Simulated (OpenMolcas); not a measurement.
# Au⁵⁺ among point charges: CASSCF and CASPT2 levels and susceptibility

How does a field of 4 point charges split the states of Au⁵⁺, and what χT follows?

Method: state-averaged CASSCF and CASPT2, spin-orbit coupling by RASSI with atomic mean-field integrals. Code: OpenMolcas 26.06.

## Step 1: The system

```
Species                           : Au⁵⁺ (gold, Z = 79, 74 electrons)
Basis                             : ANO-RCC-VTZP [8s7p5d3f1g], 84 functions
Scalar Hamiltonian                : DKH2, point nucleus
Inactive shells                   : 1s 2s 2p 3s 3p 3d 4s 4p 4d 4f 5s 5p
Active space                      : 6 electrons in 5 orbitals (5d)
Some configurations of this space : 5d⁶
Orbitals                          : optimised for each spin and parity, averaged over all roots
```

Outer shells as boxes (Hund's rule):

5d6
```
5d [↑↓][↑ ][↑ ][↑ ][↑ ]
```

The ion sits among 4 point charges of -1 e arranged as a square (D4h), 1.98 Å from the ion.

Each step is its own input file, run in one work folder so that later steps find the files of earlier ones. Labels, J, g values, rates, χT and fits are worked out afterwards by a script from the matrices that RASSI stores. The input lists half of the charges; inversion (Group=XYZ) makes the rest.

## Step 2: One- and two-electron integrals

The input, a.inp:

```
&GATEWAY
Coord
1

Au 0.0 0.0 0.0
Basis=ANO-RCC-VTZP
Group=XYZ
NoMove
AngMom=0.0 0.0 0.0
AMFI
XField
2 Angstrom 0
1.980000 0.000000 0.000000 -1.000000
0.000000 1.980000 0.000000 -1.000000
&SEWARD
```

Launch:

```bash
OMP_NUM_THREADS=1 MOLCAS_MEM=1689 MOLCAS_PROJECT=a pymolcas a.inp > a.log
```

Standard output:

```text
Basis set label: AU.ANO-RCC...8S7P5D3F1G.

      Electronic valence basis set:
      ------------------
      Associated Effective Charge  79.000000 au
      Associated Actual Charge     79.000000 au
      Nuclear Model: Point charge

      Shell  nPrim  nBasis  Cartesian Spherical Contaminant
         s      24       8        X
         p      21       7        X
         d      15       5                 X
         f      11       3                 X
         g       4       1                 X
                  Relativistic Douglas-Kroll-Hess integrals:
                    - DKH order of Hamiltonian: 2
                    - DKH order of Properties : 0
                  Atomic mean-field integrals
```

## Step 3: Reference wave functions, quintets of even parity, 5 roots

The input, a.inp:

```
&RASSCF
FileOrb=start.orb
Symmetry=1
Spin=5
nActEl=6 0 0
Inactive=15 19
Ras2=5 0
CIRoot=5 5 1
SDav=5
CIMx=300
Iter=120 100
PrWF=0.3
OrbListing=Nothing
MaxOrb=0
>>> COPY $Project.JobIph JOB001
```

start.orb holds the contracted functions of the basis, ordered by shell, or the orbitals of the step before.

Standard output (excerpt; [...] marks lines left out):

```text
[...]
      Number of active orbitals                  5
[...]
      Spin quantum number                      2.0
[...]
      Active orbitals                            5   0
[...]
      Number of CSFs                             5
      Number of root(s) required                 5
[...]
      Convergence after  8 iterations
[...]
      Natural orbitals and occupation numbers for root  1
      sym 1:   1.000000   1.000000   2.000000   1.000000   1.000000
      Natural orbitals and occupation numbers for root  2
      sym 1:   1.000000   2.000000   1.000000   1.000000   1.000000
      Natural orbitals and occupation numbers for root  3
      sym 1:   1.000000   1.000000   1.000000   2.000000   1.000000
::    RASSCF root number  1 Total energy: -18993.03860745
::    RASSCF root number  2 Total energy: -18993.03358944
::    RASSCF root number  3 Total energy: -18993.03358944
::    RASSCF root number  4 Total energy: -18993.00991209
::    RASSCF root number  5 Total energy: -18992.99466448
```

## Step 4: Reference wave functions, triplets of even parity, 45 roots

The input, a.inp:

```
&RASSCF
FileOrb=start.orb
Symmetry=1
Spin=3
nActEl=6 0 0
Inactive=15 19
Ras2=5 0
CIRoot=45 45 1
SDav=45
CIMx=300
Iter=120 100
PrWF=0.3
OrbListing=Nothing
MaxOrb=0
>>> COPY $Project.JobIph JOB002
```

Launch:

```bash
OMP_NUM_THREADS=1 MOLCAS_MEM=1689 MOLCAS_PROJECT=a pymolcas a.inp > a.log
```

Standard output (excerpt; [...] marks lines left out):

```text
[...]
      Number of active orbitals                  5
[...]
      Spin quantum number                      1.0
[...]
      Active orbitals                            5   0
[...]
      Number of CSFs                            45
      Number of root(s) required                45
[...]
      Convergence after  7 iterations
[...]
      Natural orbitals and occupation numbers for root  1
      sym 1:   1.653129   1.170701   1.180613   1.753910   0.241646
      Natural orbitals and occupation numbers for root  2
      sym 1:   1.653129   1.753910   1.170701   1.180613   0.241646
      Natural orbitals and occupation numbers for root  3
      sym 1:   1.924928   1.002193   1.807087   1.002193   0.263600
::    RASSCF root number  1 Total energy: -18992.94742671
::    RASSCF root number  2 Total energy: -18992.94742671
::    RASSCF root number  3 Total energy: -18992.94559083
[...]
::    RASSCF root number 27 Total energy: -18992.89020490
::    RASSCF root number 28 Total energy: -18992.89020490
::    RASSCF root number 29 Total energy: -18992.88869343
::    RASSCF root number 30 Total energy: -18992.88700453
```

## Step 5: Reference wave functions, singlets of even parity, 50 roots

The input, a.inp:

```
&RASSCF
FileOrb=start.orb
Symmetry=1
Spin=1
nActEl=6 0 0
Inactive=15 19
Ras2=5 0
CIRoot=50 50 1
SDav=50
CIMx=300
Iter=120 100
PrWF=0.3
OrbListing=Nothing
MaxOrb=0
>>> COPY $Project.JobIph JOB003
```

Standard output (excerpt; [...] marks lines left out):

```text
[...]
      Number of active orbitals                  5
[...]
      Spin quantum number                      0.0
[...]
      Active orbitals                            5   0
[...]
      Number of CSFs                            50
      Number of root(s) required                50
[...]
      Convergence after  7 iterations
[...]
      Natural orbitals and occupation numbers for root  1
      sym 1:   1.013308   0.530829   1.955981   1.486573   1.013308
      Natural orbitals and occupation numbers for root  2
      sym 1:   1.006443   0.645343   1.979462   1.362309   1.006443
      Natural orbitals and occupation numbers for root  3
      sym 1:   0.321274   1.801101   1.668903   1.034469   1.174254
::    RASSCF root number  1 Total energy: -18992.90107581
::    RASSCF root number  2 Total energy: -18992.90030371
::    RASSCF root number  3 Total energy: -18992.89783949
[...]
::    RASSCF root number 27 Total energy: -18992.83973385
::    RASSCF root number 28 Total energy: -18992.83509224
::    RASSCF root number 29 Total energy: -18992.83509224
::    RASSCF root number 30 Total energy: -18992.81890781
```

## Step 6: State interaction with spin-orbit coupling

The input, a.inp:

```
&RASSI
NrOfJobIphs=3 5 45 50
1 2 3 4 5
1 2 3 4 5 6 7 8 9 10 11 12 13 14 15 16 17 18 19 20 21 22 23 24 25 26 27
28 29 30 31 32 33 34 35 36 37 38 39 40 41 42 43 44 45
1 2 3 4 5 6 7 8 9 10 11 12 13 14 15 16 17 18 19 20 21 22 23 24 25 26 27
28 29 30 31 32 33 34 35 36 37 38 39 40 41 42 43 44 45 46 47 48 49 50
IphNames
JOB001
JOB002
JOB003
EJob
SpinOrbit
DIPRint=1.0
SOCoupling=1000.0
Subsets=2
Property=9
'ANGMOM' 1 'ANGMOM' 2 'ANGMOM' 3 'MLTPL  1' 1 'MLTPL  1' 2 'MLTPL  1' 3
'AMFI' 1 'AMFI' 2 'AMFI' 3
SOProperty=3
'ANGMOM' 1 'ANGMOM' 2 'ANGMOM' 3
```

Standard output (excerpt; [...] marks lines left out):

```text
SPIN-FREE ENERGIES:
  (Shifted by EMIN (a.u.) =     -18993.0386074512)
 SF State       Relative EMIN(au)   Rel lowest level(eV)    D:o, cm**(-1)      L_eff
     1             0.0000000000        0.0000000000              0.0000         2.0
     2             0.0050180160        0.1365471712           1101.3272         2.0
     3             0.0050180160        0.1365471712           1101.3272         2.0
     4             0.0286953600        0.7808405243           6297.9036         2.0
     5             0.0439429726        1.1957492003           9644.3677         2.0
     6             0.0911807425        2.4811544034          20011.8599         4.4
     7             0.0911807425        2.4811544034          20011.8599         4.4
     8             0.0930166214        2.5311112123          20414.7887         4.4
     9             0.0930255861        2.5313551552          20416.7562         4.2
    10             0.0976079276        2.6560470181          21422.4639         4.8
[...]
Eigenvalues of complex Hamiltonian:
   -----------------------------------
  (Shifted by EMIN (a.u.) =     -18993.0386074512)
 SO State       Relative EMIN(au)   Rel lowest level(eV)    D:o, cm**(-1)     J-value
     1            -0.0564128597        0.0000000000              0.0000         4.0
     2            -0.0551470270        0.0344450630            277.8182         3.8
     3            -0.0551470270        0.0344450628            277.8182         3.8
     4            -0.0515733382        0.1316900899           1062.1522         3.5
     5            -0.0504901200        0.1611659574           1299.8911         3.5
     6            -0.0428405828        0.3693204703           2978.7705         2.8
     7            -0.0428405828        0.3693204703           2978.7705         2.8
     8            -0.0256246705        0.8377893091           6757.2265         1.6
     9            -0.0251574966        0.8505017565           6859.7593         1.6
    10            -0.0189042298        1.0206618164           8232.1927         1.4
    11            -0.0179464681        1.0467238395           8442.3971         1.5
[...]
```

Time for these steps: 24 s (1 thread, shared host).

Spin-free states, with their symmetry labels:

| state | degeneracy | E (cm-1) | free-ion L (%) |
| --- | --- | --- | --- |
| 5A1 | 1 | 0 | D (100) |
| 5E | 2 | 1101 | D (100) |
| 5B2 | 1 | 6298 | D (100) |
| 5B1 | 1 | 9644 | D (100) |
| 3E | 2 | 20012 | H (67) |
| 3A2 | 1 | 20415 | H (64) |
| 3B2 | 1 | 20417 | H (40) |
| 3E | 2 | 21422 | H (79) |
| 3A1 | 1 | 22016 | H (84) |
| 3B1 | 1 | 22989 | H (59) |
| 3E | 2 | 23664 | H (74) |
| 3A2 | 1 | 23692 | H (73) |
| 3B2 | 1 | 24513 | F (48) |
| 3E | 2 | 24859 | F (37) |
| 3B1 | 1 | 24996 | F (67) |
| 3E | 2 | 25146 | P (54) |
| 3A1 | 1 | 27386 | G (89) |
| 3A2 | 1 | 27399 | P (65) |
| 3E | 2 | 27744 | F (63) |
| 3A2 | 1 | 28933 | F (49) |
| 3E | 2 | 30152 | G (46) |
| 1B1 | 1 | 30185 | I (84) |
| 1B2 | 1 | 30354 | I (92) |
| 3B2 | 1 | 30794 | G (54) |

With spin-orbit coupling:

| E (cm-1) | Degeneracy | Label | 2S+1 | g |
| --- | --- | --- | --- | --- |
| 0.0 | 1 | A1 | 5 |  |
| 277.8 | 2 | E | 5 | 0.00 0.00 3.01 |
| 1062 | 1 | B1 | 5 |  |
| 1300 | 1 | B2 | 5 |  |
| 2979 | 2 | E | 5 | 0.00 0.00 9.09 |
| 6757 | 1 | A1 | 5 |  |
| 6860 | 1 | A2 | 5 |  |
| 8232 | 1 | B2 | 5 |  |
| 8442 | 1 | B1 | 5 |  |
| 9876 | 2 | E | 5 | 0.00 0.00 4.37 |
| 10777 | 1 | A1 | 5 |  |
| 10813 | 1 | A2 | 5 |  |
| 11907 | 2 | E | 5 | 0.00 0.00 2.16 |
| 13351 | 1 | B2 | 5 |  |
| 14018 | 2 | E | 5 | 0.00 0.00 6.31 |
| 15971 | 1 | B1 | 5 |  |
| 17661 | 2 | E | 5 | 0.00 0.00 0.45 |
| 18673 | 1 | A1 | 5 |  |
| 20552 | 2 | E | 3 | 0.00 0.00 0.84 |
| 20667 | 1 | B1 | 3 |  |
| 20735 | 1 | A1 | 3 |  |
| 20879 | 1 | A2 | 5 |  |
| 22517 | 1 | B2 | 3 |  |
| 23680 | 2 | E | 3 | 0.00 0.00 4.75 |

The table of states holds 24 of 76 computed; the rest, higher up, is left out. Principal g values are given for doublets only; a zero marks a field direction without first-order Zeeman splitting.

Powder χT (cm³ K/mol): 0.05 at 2 K, 0.13 at 5 K, 0.25 at 10 K, 0.51 at 20 K, 1.27 at 50 K, 2.43 at 100 K, 3.22 at 150 K, 3.68 at 200 K, 3.95 at 250 K, 4.13 at 300 K.

Orbitals of the lowest block (energies include the constant potential of the surroundings):

| shell | space | energy (hartree) | mean occupation | ⟨r²⟩ (bohr²) |
| --- | --- | --- | --- | --- |
| 1s | inactive | -2977.5007 | 2.000 | 0.000362 |
| 2s | inactive | -532.6216 | 2.000 | 0.00591 |
| 2p | inactive | -463.1354 | 6.000 | 0.00497 |
| 3s | inactive | -129.4128 | 2.000 | 0.0385 |
| 3p | inactive | -108.7827 | 6.000 | 0.0394 |
| 3d | inactive | -85.5689 | 10.000 | 0.0330 |
| 4s | inactive | -30.6297 | 2.000 | 0.187 |
| 4p | inactive | -23.7061 | 6.000 | 0.212 |
| 4d | inactive | -14.9881 | 10.000 | 0.242 |
| 4f | inactive | -5.3277 | 14.000 | 0.294 |
| 5s | inactive | -6.1479 | 2.000 | 0.970 |
| 5p | inactive | -4.1490 | 6.000 | 1.24 |
| 5d | RAS2 |  | 6.000 | 2.05 |

(Continued in part 2 of 2.)

Timing: of two timed runs behind this, the shorter needed 16 s of wall time and the longer 24 s, on one thread (processor not recorded).
